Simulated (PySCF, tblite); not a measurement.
# C5H6O3: Lewis adducts, NMR shifts, part 3 of 4

tblite 0.8.0 and PySCF 2.14.0. Atoms count from 0.

## Step 19: Geometry optimisation at PBE0-D3(BJ)/ma-def2-SVP

This step treats C₅H₆FO₃−, `CO[C@@]1(F)C=C([O-])OC1`.

The job: settings as JSON, then the geometry in Å.

```
{"job": {"xc": "PBE0", "basis": "ma-def2-SVP", "d3": "d3bj", "grid": 1, "kind": "geom"}, "charge": -1, "multiplicity": 1}
C     -2.177425    -0.425097     0.196513
O     -0.941420    -1.031213    -0.092361
C      0.048590    -0.140558    -0.523790
C      0.314380     1.083073     0.190389
C      1.648739     1.189644     0.513701
O      2.302316     2.044530     1.101921
O      2.331788     0.000657     0.074760
C      1.410369    -0.841641    -0.546087
H     -2.862777    -1.231985     0.459189
H     -2.562902     0.115558    -0.674335
H     -2.084221     0.270192     1.038185
H     -0.401943     1.863965     0.351786
H      1.333650    -1.792071    -0.001496
H      1.720759    -1.045572    -1.577813
F     -0.356647     0.096345    -1.952721
```

Standard output:

```text
step   0  E = -518.77972098  max force = 0.023331
step   1  E = -518.78102849  max force = 0.005411
step   2  E = -518.78144027  max force = 0.004004
step   3  E = -518.78157015  max force = 0.002311
step   4  E = -518.78161831  max force = 0.001222
step   5  E = -518.78163748  max force = 0.001239
step   6  E = -518.78164805  max force = 0.000667
step   7  E = -518.78164941  max force = 0.000873
step   8  E = -518.78164673  max force = 0.000920
step   9  E = -518.78165213  max force = 0.000571
step  10  E = -518.78165474  max force = 0.000261
optimisation converged
```

It took 1.8 min on 1 thread of Intel Xeon 6975P-C, shared host; peak memory 0.8 GiB.

Relaxation path:

| step | energy from step 0 (eV) | largest force component (eV/Å) |
| --- | --- | --- |
| 0 | 0.0000 | 1.1997 |
| 1 | -0.0356 | 0.2782 |
| 2 | -0.0468 | 0.2059 |
| 3 | -0.0503 | 0.1188 |
| 4 | -0.0516 | 0.0628 |
| 5 | -0.0522 | 0.0637 |
| 6 | -0.0524 | 0.0343 |
| 7 | -0.0525 | 0.0449 |
| 8 | -0.0524 | 0.0473 |
| 9 | -0.0525 | 0.0294 |
| 10 | -0.0526 | 0.0134 |

Close pairs (by a distance rule), those that changed most:

| bond | before (Å) | after (Å) | change (Å) |
| --- | --- | --- | --- |
| C2–F14 | 1.504 | 1.473 | -0.031 |
| C3–C4 | 1.377 | 1.405 | +0.028 |
| C4–O6 | 1.440 | 1.416 | -0.024 |
| C3–H11 | 1.072 | 1.088 | +0.016 |
| C0–O1 | 1.407 | 1.393 | -0.013 |
| C0–H9 | 1.095 | 1.106 | +0.011 |
| C0–H10 | 1.096 | 1.106 | +0.011 |
| C0–H8 | 1.091 | 1.101 | +0.010 |

The end geometry stands in the next job.

| at the end point | value |
| --- | --- |
| point group (found at 0.08 Å tolerance) | C1 |
| rotational constants (GHz, main isotopes) | 3.154, 1.178, 1.065 |

## Step 20: Single point (C5H6FO3−, CO[C@@]1(F)C=C([O-])OC1): wB97X-D3(BJ)/ma-def2-SVP

Geometry: PBE0-D3(BJ)/ma-def2-SVP.

The job: settings as JSON, then the geometry in Å.

```
{"job": {"kind": "sp", "xc": "wB97X", "basis": "ma-def2-SVP", "d3": "d3bj", "grid": 2}, "charge": -1, "multiplicity": 1}
C     -2.183560    -0.477422     0.061809
O     -0.960302    -0.992745    -0.361470
C      0.048281    -0.035620    -0.551634
C      0.303116     0.978201     0.444710
C      1.676138     1.035442     0.739188
O      2.356523     1.762362     1.451304
O      2.340900     0.003710     0.033404
C      1.396561    -0.745634    -0.682498
H     -2.878841    -1.323956     0.171699
H     -2.605513     0.235268    -0.671006
H     -2.084169     0.034627     1.037555
H     -0.397936     1.740960     0.775933
H      1.308510    -1.761639    -0.259820
H      1.691731    -0.819179    -1.742072
F     -0.305926     0.526050    -1.866701
```

Standard output:

```text
coarse grid: 13496 points
cycle   1  E = -519.0996651860  dE =  1.741e+00  |g| = 1.155e+00  |ddm| = 5.745e+00
cycle   2  E = -519.0257965201  dE =  7.387e-02  |g| = 1.398e+00  |ddm| = 5.360e+00
cycle   3  E = -519.3642721147  dE = -3.385e-01  |g| = 1.389e-01  |ddm| = 3.298e+00
cycle   4  E = -519.3677848255  dE = -3.513e-03  |g| = 6.612e-02  |ddm| = 3.046e-01
cycle   5  E = -519.3686526835  dE = -8.679e-04  |g| = 1.522e-02  |ddm| = 1.250e-01
cycle   6  E = -519.3687104529  dE = -5.777e-05  |g| = 5.376e-03  |ddm| = 5.416e-02
cycle   7  E = -519.3687208116  dE = -1.036e-05  |g| = 1.413e-03  |ddm| = 2.734e-02
cycle   8  E = -519.3687220955  dE = -1.284e-06  |g| = 7.422e-04  |ddm| = 1.807e-02
final grid: 133504 points
cycle   9  E = -519.4664443184  dE = -3.517e-05  |g| = 9.957e-03  |ddm| = 8.219e-02
cycle  10  E = -519.4664389383  dE =  5.380e-06  |g| = 1.171e-02  |ddm| = 3.615e-02
cycle  11  E = -519.4664624671  dE = -2.353e-05  |g| = 4.784e-04  |ddm| = 1.936e-02
cycle  12  E = -519.4664625074  dE = -4.030e-08  |g| = 3.804e-04  |ddm| = 2.437e-03
cycle  13  E = -519.4664625386  dE = -3.117e-08  |g| = 8.006e-05  |ddm| = 1.712e-03
cycle  14  E = -519.4664625406  dE = -2.027e-09  |g| = 2.322e-05  |ddm| = 4.361e-04
converged SCF energy = -519.4664625406
```

Run time: 10 s. Hardware: 1 thread of Intel Xeon 6975P-C, shared host; peak memory 0.96 GiB.

## Step 21: Single point (C₅H₆FO₃−, CO[C@@]1(F)C=C([O-])OC1): wB97X-D3(BJ)/ma-def2-SVP in dichloromethane

Geometry: PBE0-D3(BJ)/ma-def2-SVP.

The job, as its differences from that of step 20:

```diff
@@ -1,2 +1,2 @@
-{"job": {"kind": "sp", "xc": "wB97X", "basis": "ma-def2-SVP", "d3": "d3bj", "grid": 2}, "charge": -1, "multiplicity": 1}
+{"job": {"kind": "sp", "xc": "wB97X", "basis": "ma-def2-SVP", "d3": "d3bj", "grid": 2, "solvent": "dichloromethane"}, "charge": -1, "multiplicity": 1}
 C     -2.183560    -0.477422     0.061809
```

Standard output:

```text
final grid: 133504 points
cycle   1  E = -519.5499443624  dE = -2.557e-03  |g| = 3.069e-02  |ddm| = 9.923e-01
cycle   2  E = -519.5501859075  dE = -2.415e-04  |g| = 2.488e-02  |ddm| = 2.097e-01
cycle   3  E = -519.5503156403  dE = -1.297e-04  |g| = 7.536e-03  |ddm| = 5.430e-02
cycle   4  E = -519.5503391086  dE = -2.347e-05  |g| = 2.904e-03  |ddm| = 3.740e-02
cycle   5  E = -519.5503434086  dE = -4.300e-06  |g| = 7.372e-04  |ddm| = 1.665e-02
cycle   6  E = -519.5503437558  dE = -3.472e-07  |g| = 4.552e-04  |ddm| = 4.141e-03
cycle   7  E = -519.5503438569  dE = -1.011e-07  |g| = 1.123e-04  |ddm| = 2.732e-03
cycle   8  E = -519.5503438678  dE = -1.090e-08  |g| = 3.995e-05  |ddm| = 8.306e-04
cycle   9  E = -519.5503438686  dE = -7.349e-10  |g| = 1.315e-05  |ddm| = 2.096e-04
converged SCF energy = -519.5503438686
```

Run time: 10 s. Hardware: 1 thread of Intel Xeon 6975P-C, shared host; peak memory 1.1 GiB.

## Step 22: Single point (C₅H₆FO₃−, COC1=C[C@]([O-])(F)OC1): wB97X-D3(BJ)/ma-def2-SVP

Geometry: PBE0-D3(BJ)/ma-def2-SVP.

The job: settings as JSON, then the geometry in Å.

```
{"job": {"kind": "sp", "xc": "wB97X", "basis": "ma-def2-SVP", "d3": "d3bj", "grid": 2}, "charge": -1, "multiplicity": 1}
C     -2.262969    -0.078563    -0.164228
O     -1.142864    -0.897648    -0.312986
C      0.049830    -0.286405    -0.098204
C      0.362077     0.956804     0.262152
C      1.881981     1.095348     0.324479
O      2.449608     1.743576     1.206631
O      2.333533    -0.300274     0.151989
C      1.296954    -1.089066    -0.325416
H     -3.151718    -0.690462    -0.375303
H     -2.229796     0.776542    -0.864636
H     -2.332535     0.324040     0.863662
H     -0.285621     1.806171     0.471539
H      1.258540    -2.056697     0.214704
H      1.403154    -1.319896    -1.409437
F      2.174457     1.665660    -1.095277
```

Standard output:

```text
coarse grid: 13496 points
cycle   1  E = -519.0537936252  dE =  1.704e+00  |g| = 1.190e+00  |ddm| = 5.812e+00
cycle   2  E = -519.0011113529  dE =  5.268e-02  |g| = 1.401e+00  |ddm| = 4.878e+00
cycle   3  E = -519.3415382528  dE = -3.404e-01  |g| = 1.106e-01  |ddm| = 3.204e+00
cycle   4  E = -519.3433843800  dE = -1.846e-03  |g| = 7.050e-02  |ddm| = 2.373e-01
cycle   5  E = -519.3443543262  dE = -9.699e-04  |g| = 1.435e-02  |ddm| = 1.293e-01
cycle   6  E = -519.3444086771  dE = -5.435e-05  |g| = 5.316e-03  |ddm| = 4.556e-02
cycle   7  E = -519.3444172381  dE = -8.561e-06  |g| = 1.395e-03  |ddm| = 1.559e-02
final grid: 133504 points
cycle   8  E = -519.4411814618  dE = -3.402e-05  |g| = 9.513e-03  |ddm| = 7.086e-02
cycle   9  E = -519.4411753430  dE =  6.119e-06  |g| = 1.149e-02  |ddm| = 2.393e-02
cycle  10  E = -519.4411977265  dE = -2.238e-05  |g| = 5.943e-04  |ddm| = 1.256e-02
cycle  11  E = -519.4411977831  dE = -5.659e-08  |g| = 3.311e-04  |ddm| = 1.395e-03
cycle  12  E = -519.4411978073  dE = -2.422e-08  |g| = 7.817e-05  |ddm| = 8.143e-04
cycle  13  E = -519.4411978090  dE = -1.676e-09  |g| = 2.510e-05  |ddm| = 2.317e-04
converged SCF energy = -519.4411978090
```

It took 9.5 s on 1 thread of Intel Xeon 6975P-C, shared host; peak memory 0.95 GiB.

## Step 23: Single point (C₅H₆FO₃−, COC1=C[C@]([O-])(F)OC1): wB97X-D3(BJ)/ma-def2-SVP in dichloromethane

Geometry: PBE0-D3(BJ)/ma-def2-SVP.

The job, as its differences from that of step 22:

```diff
@@ -1,2 +1,2 @@
-{"job": {"kind": "sp", "xc": "wB97X", "basis": "ma-def2-SVP", "d3": "d3bj", "grid": 2}, "charge": -1, "multiplicity": 1}
+{"job": {"kind": "sp", "xc": "wB97X", "basis": "ma-def2-SVP", "d3": "d3bj", "grid": 2, "solvent": "dichloromethane"}, "charge": -1, "multiplicity": 1}
 C     -2.262969    -0.078563    -0.164228
```

Standard output:

```text
final grid: 133504 points
cycle   1  E = -519.5390025623  dE = -4.833e-03  |g| = 4.259e-02  |ddm| = 1.001e+00
cycle   2  E = -519.5394880401  dE = -4.855e-04  |g| = 3.229e-02  |ddm| = 2.470e-01
cycle   3  E = -519.5397245623  dE = -2.365e-04  |g| = 8.669e-03  |ddm| = 6.107e-02
cycle   4  E = -519.5397600600  dE = -3.550e-05  |g| = 4.082e-03  |ddm| = 5.220e-02
cycle   5  E = -519.5397655668  dE = -5.507e-06  |g| = 9.640e-04  |ddm| = 1.603e-02
cycle   6  E = -519.5397659267  dE = -3.600e-07  |g| = 5.040e-04  |ddm| = 4.881e-03
cycle   7  E = -519.5397660198  dE = -9.304e-08  |g| = 1.267e-04  |ddm| = 2.822e-03
cycle   8  E = -519.5397660293  dE = -9.560e-09  |g| = 6.078e-05  |ddm| = 9.237e-04
converged SCF energy = -519.5397660293
```

It took 9.5 s on 1 thread of Intel Xeon 6975P-C, shared host; peak memory 1.1 GiB.

## Step 24: Lewis adducts: wB97X-D3(BJ)/ma-def2-SVP

This step combines the energies above: geometries from PBE0-D3(BJ)/ma-def2-SVP, zero-point and thermal terms from GFN2-xTB.

The job: settings as JSON, then the geometry in Å.

```
{"job": {"kind": "la", "atoms": [2, 4], "partners": ["H-", "F-"], "geom": {"xc": "PBE0", "basis": "ma-def2-SVP", "d3": "d3bj", "grid": 1}, "level": {"xc": "wB97X", "basis": "ma-def2-SVP", "d3": "d3bj", "solvents": ["dichloromethane"]}}, "charge": 0, "multiplicity": 1}
C     -2.227254    -0.397578     0.056606
O     -0.992268    -1.007902    -0.260281
C      0.094490    -0.276074    -0.103579
C      0.284668     0.992485     0.310792
C      1.730048     1.252380     0.267397
O      2.340226     2.245435     0.540192
O      2.359366     0.111777    -0.168313
C      1.416069    -0.898584    -0.429601
H     -3.007472    -1.139505    -0.146603
H     -2.390285     0.494617    -0.569026
H     -2.255176    -0.110111     1.120020
H     -0.436131     1.740634     0.628375
H      1.616198    -1.781463     0.200524
H      1.469632    -1.207178    -1.487164
```

Output (the driver's rows laid out field by field):

```text
Lewis adducts, wB97X-D3(BJ)/ma-def2-SVP // PBE0-D3(BJ)/ma-def2-SVP

row 1
  formula                 C5H7O3
  charge                  -1
  multiplicity            1
  smiles                  CO[C@H]1C=C([O-])OC1
  kept                    yes
  pieces                  1
  point_group             C1
  partner                 H-
  start_atom              2
  bound_to                2 C 1.114
  nearest                 2 C 1.114
  parent_bonds_kept       yes
  electronic              253.96
  enthalpy                236.81
  free_energy             207.4
  solution                dichloromethane 129.94
  partner_charge          0.072

row 2
  formula                 C5H7O3
  charge                  -1
  multiplicity            1
  smiles                  COC1=C[C@H]([O-])OC1
  kept                    yes
  pieces                  1
  point_group             C1
  partner                 H-
  start_atom              4
  bound_to                4 C 1.132
  nearest                 4 C 1.132
  parent_bonds_kept       yes
  electronic              130.92
  enthalpy                117.51
  free_energy             88.66
  solution                dichloromethane 41.45
  partner_charge          0.021

row 3
  formula                 C5H6FO3
  charge                  -1
  multiplicity            1
  smiles                  CO[C@@]1(F)C=C([O-])OC1
  kept                    yes
  pieces                  1
  point_group             C1
  partner                 F-
  start_atom              2
  bound_to                2 C 1.473
  nearest                 2 C 1.473
  parent_bonds_kept       yes
  electronic              124.01
  enthalpy                125.63
  free_energy             90.32
  solution                dichloromethane -29.01
  partner_charge          -0.44

row 4
  formula                 C5H6FO3
  charge                  -1
  multiplicity            1
  smiles                  COC1=C[C@]([O-])(F)OC1
  kept                    yes
  pieces                  1
  point_group             C1
  partner                 F-
  start_atom              4
  bound_to                4 C 1.558
  nearest                 4 C 1.558
  parent_bonds_kept       yes
  faults                  thermal_terms_from_another_structure
  electronic              57.68
  enthalpy                59.48
  free_energy             24.8
  solution                dichloromethane -56.6
  partner_charge          -0.529
```

It took 8.2 min on 1 thread of Intel Xeon 6975P-C, shared host; peak memory 1.1 GiB.

Some single points behind these values are not shown above.

Energy given off on binding (kJ/mol, gas phase, 298 K for the thermal columns):

| partner | nearest atom | electronic | enthalpy | free energy |
| --- | --- | --- | --- | --- |
| H- at C2 | C2, 1.11 Å | 254.0 | 236.8 | 207.4 |
| H- at C4 | C4, 1.13 Å | 130.9 | 117.5 | 88.7 |
| F- at C2 | C2, 1.47 Å | 124.0 | 125.6 | 90.3 |
| F- at C4 | C4, 1.56 Å | 57.7 | 59.5 | 24.8 |

Enthalpies in a continuum (kJ/mol, same sign): dichloromethane: H- at C2 129.9, H- at C4 41.5, F- at C2 -29.0, F- at C4 -56.6.

The driver flags rows whose values are rough: thermal terms taken from another structure (F-).

## Step 25: NMR shifts: GIAO PBE0/pcSseg-1

The job, as its differences from that of step 24:

```diff
@@ -1,2 +1,2 @@
-{"job": {"kind": "la", "atoms": [2, 4], "partners": ["H-", "F-"], "geom": {"xc": "PBE0", "basis": "ma-def2-SVP", "d3": "d3bj", "grid": 1}, "level": {"xc": "wB97X", "basis": "ma-def2-SVP", "d3": "d3bj", "solvents": ["dichloromethane"]}}, "charge": 0, "multiplicity": 1}
+{"job": {"kind": "nmr", "xc": "PBE0", "basis": "pcSseg-1", "pop": false}, "charge": 0, "multiplicity": 1}
 C     -2.227254    -0.397578     0.056606
```

Method: GIAO PBE0/pcSseg-1 NMR shielding, non-relativistic, gas phase.

Standard output:

```text
coarse grid: 12408 points
cycle   1  E = -419.0315825274  dE =  1.603e+00  |g| = 9.791e-01  |ddm| = 3.447e+00
cycle   2  E = -418.5523954716  dE =  4.792e-01  |g| = 1.848e+00  |ddm| = 2.332e+00
cycle   3  E = -419.1941059137  dE = -6.417e-01  |g| = 3.025e-01  |ddm| = 1.783e+00
cycle   4  E = -419.2101995746  dE = -1.609e-02  |g| = 1.094e-01  |ddm| = 2.817e-01
cycle   5  E = -419.2120388103  dE = -1.839e-03  |g| = 2.887e-02  |ddm| = 7.381e-02
cycle   6  E = -419.2122189926  dE = -1.802e-04  |g| = 7.264e-03  |ddm| = 2.661e-02
cycle   7  E = -419.2122294633  dE = -1.047e-05  |g| = 2.697e-03  |ddm| = 7.519e-03
cycle   8  E = -419.2122309825  dE = -1.519e-06  |g| = 8.961e-04  |ddm| = 2.587e-03
final grid: 121896 points
cycle   9  E = -419.2911896997  dE = -1.888e-05  |g| = 1.539e-02  |ddm| = 2.799e-02
cycle  10  E = -419.2911172842  dE =  7.242e-05  |g| = 2.532e-02  |ddm| = 2.586e-02
cycle  11  E = -419.2912306442  dE = -1.134e-04  |g| = 2.650e-03  |ddm| = 1.777e-02
cycle  12  E = -419.2912319420  dE = -1.298e-06  |g| = 4.594e-04  |ddm| = 1.891e-03
cycle  13  E = -419.2912319764  dE = -3.443e-08  |g| = 1.642e-04  |ddm| = 4.297e-04
cycle  14  E = -419.2912319818  dE = -5.347e-09  |g| = 4.425e-05  |ddm| = 1.590e-04
cycle  15  E = -419.2912319822  dE = -4.167e-10  |g| = 1.984e-05  |ddm| = 5.450e-05
converged SCF energy = -419.2912319822

GIAO shielding tensors (ppm)
atom      isotropic    diamagn.    paramagn.     s11        s22        s33       span
  0 C      126.211     246.466    -120.254     97.704    101.169    179.761     82.057
  1 O      205.514     397.903    -192.389     71.946    217.778    326.817    254.871
  2 C       -1.093     257.229    -258.322   -104.183     12.420     88.484    192.667
  3 C       91.043     259.655    -168.612     22.033     94.994    156.103    134.071
  4 C       11.928     248.124    -236.195    -83.295     43.149     75.931    159.226
  5 O      -80.074     397.473    -477.547   -323.770   -195.344    278.892    602.662
  6 O      137.008     398.002    -260.994    -61.410    190.584    281.849    343.259
  7 C      116.042     246.151    -130.109     96.898    101.433    149.795     52.897
  8 H       27.161      27.895      -0.735     23.267     25.568     32.648      9.381
  9 H       27.675      29.725      -2.050     24.718     25.432     32.875      8.157
 10 H       27.670      29.683      -2.014     24.741     25.343     32.925      8.183
 11 H       26.373      32.858      -6.485     23.772     25.289     30.058      6.286
 12 H       26.863      28.249      -1.386     23.056     26.317     31.216      8.160
 13 H       26.862      28.255      -1.392     23.051     26.327     31.209      8.158
```

It took 12 s on 1 thread of Intel Xeon 6975P-C, shared host; peak memory 0.99 GiB.

No reference compound was run at this level, so shieldings alone are listed. Atoms listed in one row are averaged.

| atoms | environment | σ (ppm) |
| --- | --- | --- |
| C2 | alkene carbon bearing oxygen | -1.1 |
| C4 | ester carbonyl carbon | 11.9 |
| C3 | β carbon of an enol-ether or enamine type C=C | 91.0 |
| C7 | allylic sp3 CH2 bonded to O | 116.0 |
| C0 | methyl carbon bonded to O | 126.2 |
| H11 | hydrogen on a β carbon of an enol-ether or enamine type C=C | 26.37 |
| H12, H13 | hydrogen on an allylic sp3 CH2 bonded to O | 26.86 |
| H8, H9, H10 | hydrogen on a methyl carbon bonded to O | 27.50 |
| O5 | ester carbonyl oxygen | -80.1 |
| O6 | ester alkoxy oxygen | 137.0 |
| O1 | ether oxygen | 205.5 |

Ring of atoms C2, C3, C4, O6, C7: NICS(0) -5.9, NICS(1) -4.2, NICS(1)zz -6.0 ppm (means of both faces).

## Step 26: NMR shifts (C5H7O3−, CO[C@H]1C=C([O-])OC1): GIAO PBE0/pcSseg-1

The job: settings as JSON, then the geometry in Å.

```
{"job": {"kind": "nmr", "xc": "PBE0", "basis": "pcSseg-1", "pop": false}, "charge": -1, "multiplicity": 1}
C     -2.128327    -0.326496     0.392781
O     -0.925109    -0.976766     0.190081
C      0.014453    -0.200360    -0.634630
C      0.371041     1.142634    -0.166513
C      1.626541     1.131548     0.457773
O      2.292172     1.971340     1.057890
O      2.190694    -0.163520     0.304443
C      1.364165    -0.911824    -0.550253
H     -2.767162    -0.963605     1.027049
H     -2.671727    -0.138315    -0.562519
H     -1.989853     0.650826     0.897294
H     -0.248967     2.036032    -0.222734
H      1.243285    -1.933550    -0.152928
H      1.827460    -0.973712    -1.555118
H     -0.420688    -0.253627    -1.658720
```

Level: GIAO PBE0/pcSseg-1 NMR shielding, non-relativistic, gas phase.

Standard output:

```text
coarse grid: 13032 points
cycle   1  E = -419.6077240528  dE =  1.323e+00  |g| = 1.066e+00  |ddm| = 3.501e+00
cycle   2  E = -419.2483127619  dE =  3.594e-01  |g| = 1.753e+00  |ddm| = 2.956e+00
cycle   3  E = -419.8126234412  dE = -5.643e-01  |g| = 2.803e-01  |ddm| = 2.135e+00
cycle   4  E = -419.8287077564  dE = -1.608e-02  |g| = 8.913e-02  |ddm| = 3.251e-01
cycle   5  E = -419.8300345878  dE = -1.327e-03  |g| = 2.945e-02  |ddm| = 7.747e-02
cycle   6  E = -419.8302003366  dE = -1.657e-04  |g| = 7.647e-03  |ddm| = 3.176e-02
cycle   7  E = -419.8302104186  dE = -1.008e-05  |g| = 2.175e-03  |ddm| = 7.415e-03
cycle   8  E = -419.8302115113  dE = -1.093e-06  |g| = 4.012e-04  |ddm| = 2.419e-03
final grid: 127272 points
cycle   9  E = -419.9105007207  dE = -1.476e-05  |g| = 1.644e-02  |ddm| = 2.975e-02
cycle  10  E = -419.9104135734  dE =  8.715e-05  |g| = 2.728e-02  |ddm| = 3.002e-02
cycle  11  E = -419.9105483335  dE = -1.348e-04  |g| = 2.347e-03  |ddm| = 2.124e-02
cycle  12  E = -419.9105494754  dE = -1.142e-06  |g| = 4.158e-04  |ddm| = 2.267e-03
cycle  13  E = -419.9105495004  dE = -2.500e-08  |g| = 2.037e-04  |ddm| = 5.673e-04
cycle  14  E = -419.9105495088  dE = -8.386e-09  |g| = 2.976e-05  |ddm| = 1.940e-04
cycle  15  E = -419.9105495090  dE = -1.519e-10  |g| = 1.445e-05  |ddm| = 4.074e-05
converged SCF energy = -419.9105495090

GIAO shielding tensors (ppm)
atom      isotropic    diamagn.    paramagn.     s11        s22        s33       span
  0 C      134.306     242.645    -108.339    106.305    119.867    176.745     70.440
  1 O      257.684     400.521    -142.837    173.780    246.566    352.707    178.927
  2 C       94.126     243.043    -148.917     55.435     93.634    133.308     77.872
  3 C      144.784     255.977    -111.193    101.053    146.926    186.374     85.321
  4 C        8.535     244.994    -236.460    -89.527     33.629     81.503    171.030
  5 O       62.492     400.575    -338.083    -90.272    -16.062    293.811    384.084
  6 O      182.962     400.686    -217.725     47.866    186.176    314.842    266.975
  7 C      110.996     243.489    -132.493     89.420    102.606    140.962     51.543
  8 H       28.650      28.901      -0.251     24.530     26.702     34.718     10.188
  9 H       29.226      29.430      -0.204     25.201     26.378     36.099     10.898
 10 H       27.407      29.650      -2.242     22.776     27.177     32.268      9.492
 11 H       28.973      33.130      -4.157     25.015     30.106     31.799      6.784
 12 H       27.567      29.817      -2.251     24.378     27.327     30.995      6.617
 13 H       27.539      29.133      -1.595     22.873     26.871     32.872      9.999
 14 H       26.932      31.122      -4.191     20.987     28.164     31.644     10.658
```

It took 13 s on 1 thread of Intel Xeon 6975P-C, shared host; peak memory 1 GiB.

No reference compound was run at this level, so shieldings alone are listed. Atoms listed in one row are averaged.

| atoms | environment | σ (ppm) |
| --- | --- | --- |
| C4 | carbon bonded to C, 2 O | 8.5 |
| C2 | carbon bonded to 2 C, O, H | 94.1 |
| C7 | carbon bonded to C, O, 2 H | 111.0 |
| C0 | carbon bonded to O, 3 H | 134.3 |
| C3 | carbon bonded to 2 C, H | 144.8 |
| H14 | hydrogen on a carbon bonded to 2 C, O | 26.93 |
| H13 | hydrogen on a carbon bonded to C, O | 27.54 |
| H12 | hydrogen on a carbon bonded to C, O | 27.57 |
| H8, H9, H10 | hydrogen on a carbon bonded to O | 28.43 |
| H11 | hydrogen on a carbon bonded to 2 C | 28.97 |
| O5 | oxygen bonded to C | 62.5 |
| O6 | oxygen bonded to 2 C | 183.0 |
| O1 | oxygen bonded to 2 C | 257.7 |

Ring of atoms C2, C3, C4, O6, C7: NICS(0) -6.4, NICS(1) -3.4, NICS(1)zz -3.7 ppm (means of both faces).

[end of part 3 of 4]
